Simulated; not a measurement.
**LiF: further runs on a relaxed guess**

Aim: for this structure of LiF, see how the gap depends on the functional.

Computed with an electronic-structure code (DFT PBE, scalar-relativistic, plane waves, PAW, unless a step names another level, unless a step's input says otherwise).

1 further run of the same task is left out (set aside as unsound or not needed).

## Step 1: The system as given

The structure is cubic, space group Fm-3m (No. 225). The conventional cell has a = 4.067 Å, b = 4.067 Å, c = 4.067 Å, α = 90.00°, β = 90.00°, γ = 90.00°. Li (site symmetry m-3m) has 6 F at 2.03 Å as nearest neighbours. Around F (site symmetry m-3m) lie 6 Li at 2.03 Å.

As a file:

```
Li F
1.0
     0.00000    2.03352    2.03352
     2.03352    0.00000    2.03352
     2.03352    2.03352    0.00000
Li F
1 1
Cartesian
  2.0335 2.0335 2.0335
  0.0000 0.0000 0.0000
```

It is the end of an earlier relaxation with the same method, from a generated guess; it is a trial structure. At a tolerance of 0.02 Å it has space group Fm-3m (No. 225); it has 8.41 Å³/atom, an uncorrected energy of -2.95 eV/atom over the elements and, on its mesh, gap 8.84 eV.

## Step 2: Level of theory: r2SCAN

The input, input.yaml:

```yaml
crystal:
  lattice:
    - [0.0, 2.0335207381, 2.0335207381]
    - [2.0335207381, 0.0, 2.0335207381]
    - [2.0335207381, 2.0335207381, 0.0]
  atoms:
    - { symbol: Li, position: [0.5, 0.5, 0.5] }
    - { symbol: F, position: [0.0, 0.0, 0.0] }
basis:
  ecutwfc: 500
kpoints:
  mp_grid: { grid: [10, 10, 10] }
  band_path:
    path:
      - [[0.0, 0.0, 0.0], [0.5, 0.0, 0.5], [0.625, 0.25, 0.625]]
      - [[0.375, 0.375, 0.75], [0.0, 0.0, 0.0], [0.5, 0.5, 0.5], [0.5, 0.25, 0.75], [0.5, 0.0, 0.5]]
    npoints: 14
hamiltonian:
  xc: r2scan
scf:
  occupations: { method: gaussian, width: 0.02 }
  n_extra_bands: 6
output:
  forces: true
  stress: true
  eigenvalues: true
  populations: true
  dos: { projected: true, de: 0.02, nscf_kmesh: { grid: [15, 15, 15] } }
  bader: true
  write_density: true
  write_potential: true
  elf: true
  volumetric_format: npy
```

Started as:

```sh
$ dft run input.yaml --threads 1 --pin off --max-ram 2560MiB --backend cpu --events-out ev --progress --plain --runs-dir out
```

What it wrote:

```text
Warning: RAYON_NUM_THREADS=1 ignored (pool sized by the plan → 1); use --threads N
scf.n_extra_bands = 6 over 5 filled bands (N_el = 10.0): the run solves 11 bands
Engine: dft, aarch64-unknown-linux-gnu
Pseudopotentials: kind: paw
Pseudopotential: Li, paw, valence charge 3, recommended cutoff 500 eV (meta_gga), Li.paw
Pseudopotential: F, paw, valence charge 7, recommended cutoff 500 eV (meta_gga), F.paw
Functional definition: r2SCAN
  parameter k0 = 0.174
  parameter k1 = 0.065
  parameter a1 = 4.9479
  exchange = r2scan_x(k0 = k0, k1 = k1, a1 = a1)
  correlation = r2scan_c
Crystal: 2 atoms, lattice volume = 16.818 Å³
Basis set: ecut = 500 eV, 411 PW (Γ), exchange–correlation on 96×96×96 points (64 copies of the dense FFT grid, shifted against one another)
Bands: 11, of which v1, the nominal top of the filled ones, is band 5 counted from 1 (4 counted from 0)
Symmetry: 48 space group operations
Space group: Fm-3m (ITA 225), of the structure as read, at distance tolerance 2.6e-5 Å
k-points: 47 of 1000
Non-local potential: Li, projectors of the file, l = 0: 3, l = 1: 2, l = 2: 1
Non-local potential: F, projectors of the file, l = 0: 2, l = 1: 2, l = 2: 1
PAW form: soft (Blöchl's): semilocal exchange-correlation on the pseudo side does not see the compensation charge
PAW frozen core: F, regenerated for the run's functional (the file was generated under x = pbe(κ = 0.804, μ = 0.2195149727645171), c = pbe(β = 0.06672455060314922))
PAW one-centre angular grid: Li, 302 points (default); XC on 327 of its mesh's 2665 points in the sphere
PAW one-centre angular grid: F, 302 points (default); XC on 160 Gauss nodes
Initial density: superposition of atomic densities (neutral atoms: chi_scale 0, normalization atom), corrected by the library's trained network
Initial wavefunctions: pseudopotential atomic-orbital guess
Functional: x = r2scan, c = r2scan; τ floored in thin density (d = 2e-4 eV/Å³)
SCF iter   1: F=—  HF=-1018.277585 eV  |F-HF|=—  |Δ(HF+E_count)|=         —  Δρ=7.68e-3  dr2=8.94e-3  dr2_τ=3.17e-2  ethr=1.77e-3  ⟨swp⟩=5.9  Hψ=3049  notcnv=0  defer=3
preconditioner: auto → none  [insulator: Δε(μ)=9.971 eV  Ē_g=27.900 eV  σ=0.020 eV  W_gap=1.00  n_scr=0 (ndim 8)  ℏωp=25.6 eV  f_vac=0.000  D(μ)=0.00/eV (n_scr^D=0)  ε∞_Penn≈1.8]
SCF iter   2: F=—  HF=-1018.319954 eV  |F-HF|=—  |Δ(HF+E_count)|=   4.24e-2  Δρ=4.58e-3  dr2=8.81e-4  dr2_τ=3.17e-4  ethr=8.94e-5  ⟨swp⟩=3.0  Hψ=1473  notcnv=0  defer=72
SCF iter   3: F=—  HF=-1018.319860 eV  |F-HF|=—  |Δ(HF+E_count)|=   9.40e-5  Δρ=1.52e-3  dr2=1.80e-4  dr2_τ=3.04e-5  ethr=8.81e-6  ⟨swp⟩=2.5  Hψ=806  notcnv=0  defer=72
SCF iter   4: F=—  HF=-1018.319826 eV  |F-HF|=—  |Δ(HF+E_count)|=   3.38e-5  Δρ=5.77e-4  dr2=2.40e-5  dr2_τ=3.86e-6  ethr=1.80e-6  ⟨swp⟩=1.0  Hψ=445  notcnv=0  defer=72
SCF iter   5: F=—  HF=-1018.319820 eV  |F-HF|=—  |Δ(HF+E_count)|=   5.84e-6  Δρ=1.12e-4  dr2=7.23e-7  dr2_τ=1.59e-7  ethr=2.40e-7  ⟨swp⟩=1.0  Hψ=445  notcnv=0  defer=72
SCF iter   6: F=-1018.319820 eV  HF=-1018.319820 eV  |F-HF|=1.58e-8  |Δ(HF+E_count)|=   4.98e-8  Δρ=1.39e-5  dr2=8.25e-9  dr2_τ=3.10e-9  ethr=1.00e-9  ⟨swp⟩=10.6  Hψ=3115  notcnv=0
SCF 1 converged in 6 iterations: F = -1018.319820 eV  dr2 = 8.25e-9
NSCF: frozen V_eff on 86 k-points
NSCF: frozen V_eff on 120 k-points
SCF converged after 6 iterations
Free energy (F): -1018.319820 eV
Harris-Foulkes:  -1018.319820 eV  (|F-HF|=1.58e-8)
Internal energy: -1018.319820 eV  (E = F + TS)
E sigma→0 (E₀):  -1018.319820 eV
Fermi energy:    5.040427 eV
--- Per-component energies (eV) ---
  E_band       = -130.366599
  E_kinetic    = 231.786040
  E_local      = -651.058757  (includes V_loc(G=0)·N_el)
  E_nonlocal   = 39.574662
  E_hartree    = 229.128312
  E_xc         = -90.957251
  E_vxc        = -133.140134  (∫ρ·V_xc dr)
  E_paw        = -224.980702  (= ΣΔE_a)
  E_vpaw       = -85.516621  (= ΣTr[D̂ρ^β])
  E_aug_tail   = 0.000798  (compensation charges beyond the density's cutoff)
  E_vtau       = 9.730262  (kinetic-family band-sum trace: ∫τ·v_τ [+ j·A + Jᵃ·Aᵃ] dr)
  E_ewald      = -551.781532
  E_core_change = -0.031392  (= ΣΔE_core)
  E_smearing   = -0.000000  (= −TS)
  E_closure    = 0.000000  (closes the sum)
  Σ components = -1018.319820   (vs F -1018.319820, Δ=0.00e0)
--- Forces (eV/Å), atoms counted from 1 ---
  atom   1  Li     0.00000000    -0.00000000     0.00000000
  atom   2  F     -0.00000000     0.00000000    -0.00000000
  max |Σ_I F_I| component: 4.31e-30 eV/Å
--- Stress (GPa, compression-positive) ---
       -3.923967       0.000000      -0.000000
        0.000000      -3.923967       0.000000
        0.000000      -0.000000      -3.923967
  P = ⅓ Tr σ = -3.9240 GPa (-39.240 kbar)
--- Band table (eV; the first three rows and the last of 47) ---
  k-point 0: bands = ["-41.8327", "-20.8864", "0.1427", "0.1427", "0.1427", "9.9382", "25.3542", "25.3542", "25.3542", "25.4736", "25.4736"]
  k-point 1: bands = ["-41.8279", "-20.8502", "-0.1342", "0.1197", "0.1197", "10.2386", "22.4734", "24.0206", "24.0206", "26.5856", "26.5856"]
  k-point 2: bands = ["-41.8153", "-20.7532", "-0.8008", "0.0609", "0.0609", "10.9247", "19.9581", "22.5309", "22.5309", "27.6105", "27.9178"]
  k-point 46: bands = ["-41.7688", "-20.2699", "-2.1163", "-1.5324", "-0.6545", "16.0136", "16.3425", "18.6198", "20.5007", "26.4748", "31.0757"]
--- Löwdin populations: 2 sites ---
  site symbol       q [e]
     0     Li      2.2078
     1      F      7.7398
  spilling = 0.005242 (of n_electrons = 10.000000)
--- Bader charges: 2 sites ---
  site symbol  charge [e]  shift [e]
     0     Li      0.9147     0.0007
     1      F     -0.9147     0.0007
  estimated error of the sums over rays = 4.4e-5 e
```

Run time: 10 s. Hardware: 1 thread of Arm Neoverse V2, shared host; peak memory 0.32 GiB.

Per atom:

```tsv
atom	Löwdin electrons	Bader charge (e)	Bader volume (Å³)
Li1	2.21	+0.91	2.9
F2	7.74	-0.91	13.9
```

bands.tsv at the labelled points (eV, zero at the valence-band top; the bands nearest the gap):

```
point  band 3  band 4  band 5  band 6
    Γ    0.00    0.00    0.00    9.80
    X   -2.86   -0.96   -0.96   15.74
    U   -2.37   -1.50   -0.71   15.44
    K   -2.37   -1.50   -0.71   15.44
    Γ    0.00    0.00    0.00    9.80
    L   -2.44   -0.23   -0.23   11.69
    W   -1.97   -1.97   -0.78   16.00
    X   -2.86   -0.96   -0.96   15.74
```

Highest filled and lowest empty level along the path:

```
distance (1/Å)  highest filled (eV)  lowest empty (eV)
          0.00                 0.00               9.80
          0.44                -0.19              10.64
          0.88                -0.59              12.80
          1.32                -0.91              15.21
          1.62                -0.95              15.74
          1.78                -0.91              15.75
          1.94                -0.82              15.78
          2.09                -0.71              15.44
          2.44                -0.40              13.78
          2.91                -0.09              11.89
          3.38                 0.00              10.30
          3.83                 0.00               9.84
          4.21                -0.07              10.62
          4.59                -0.17              11.49
          4.97                -0.23              11.69
          5.30                -0.28              12.06
          5.61                -0.47              13.43
          5.93                -0.70              15.20
          6.22                -0.78              15.95
          6.44                -0.83              15.81
          6.66                -0.91              15.76
          6.88                -0.96              15.74
```

Counts of states by energy window (eV from the valence-band top), total and by projection:

```csv
from,to,total,Li 2s,F 2p
-2,-1,1.56,0.04,1.49
-1,0,3.14,0.01,3.11
0,1,0.02,0.00,0.02
1,2,0.00,0.00,0.00
2,3,0.00,0.00,0.00
3,4,0.00,0.00,0.00
4,5,0.00,0.00,0.00
5,6,0.00,0.00,0.00
6,7,0.00,0.00,0.00
7,8,0.00,0.00,0.00
8,9,0.00,0.00,0.00
9,10,0.00,0.00,0.00
10,11,0.10,0.06,0.01
11,12,0.32,0.20,0.02
```

A further 5 or so states lie below the table's range.

The maps below are laid out on this run's own conventional cell (a, b, c = 4.067, 4.067, 4.067 Å).

Density in a lattice plane of the grid's cell (edges 4.07 and 4.07 Å, at 0.000 of the third edge), which holds Li and F.

Ten even steps from ' ' (0.07 e/Å³) to '@' (13.98 e/Å³):
```
%%**==::            ..--==--..            ::==**
==--::..              ......              ..::--
....                                          ..
                                                
                                                
                                                
                      ......                    
....              ..::--==--::..              ..
==--..            ::==**%%**==::            ..--
**++::          ..::++%%@@%%++::..          ::++
==--..            ::==**%%**==::            ..--
....              ..::--==--::..              ..
                      ......                    
                                                
                                                
                                                
....                                          ..
==--::..              ......              ..::--
%%**==::            ..--==--..            ::==**
@@%%++::..          ::++**++::          ..::++%%
```
Columns run along the first of these edges and rows up along the second, over one cell in 24 and 20 even steps from the bottom left corner. Atoms in the plane (fractional): Li at (0.00, 0.50), Li at (0.50, 0.00), F at (0.00, 0.00), F at (0.50, 0.50).

ELF in the same plane.

Ten even steps from '0' (0.01) to '9' (1.00):
```
567876300389998300367876
778875300147874100357887
887764100001110000146778
776531000000000000013567
333210001233333210001233
000000013567776531000000
110000146778887764100001
874100357887778875300147
998300367876567876300389
999400367875357876300499
998300367876567876300389
874100357887778875300147
110000146778887764100001
000000013567776531000000
333210001233333210001233
776531000000000000013567
887764100001110000146778
778875300147874100357887
567876300389998300367876
357876300499999400367875
```
Columns run along the first of these edges and rows up along the second, over one cell in 24 and 20 even steps from the bottom left corner. Atoms in the plane (fractional): Li at (0.00, 0.50), Li at (0.50, 0.00), F at (0.00, 0.00), F at (0.50, 0.50).

Both are smooth fields of the valence electrons: close to the nuclei they are not physical.

The highest ELF values outside the cores: 0.82 in the shell around F, 0.6 Å from F.

[end of part 1 of 2]
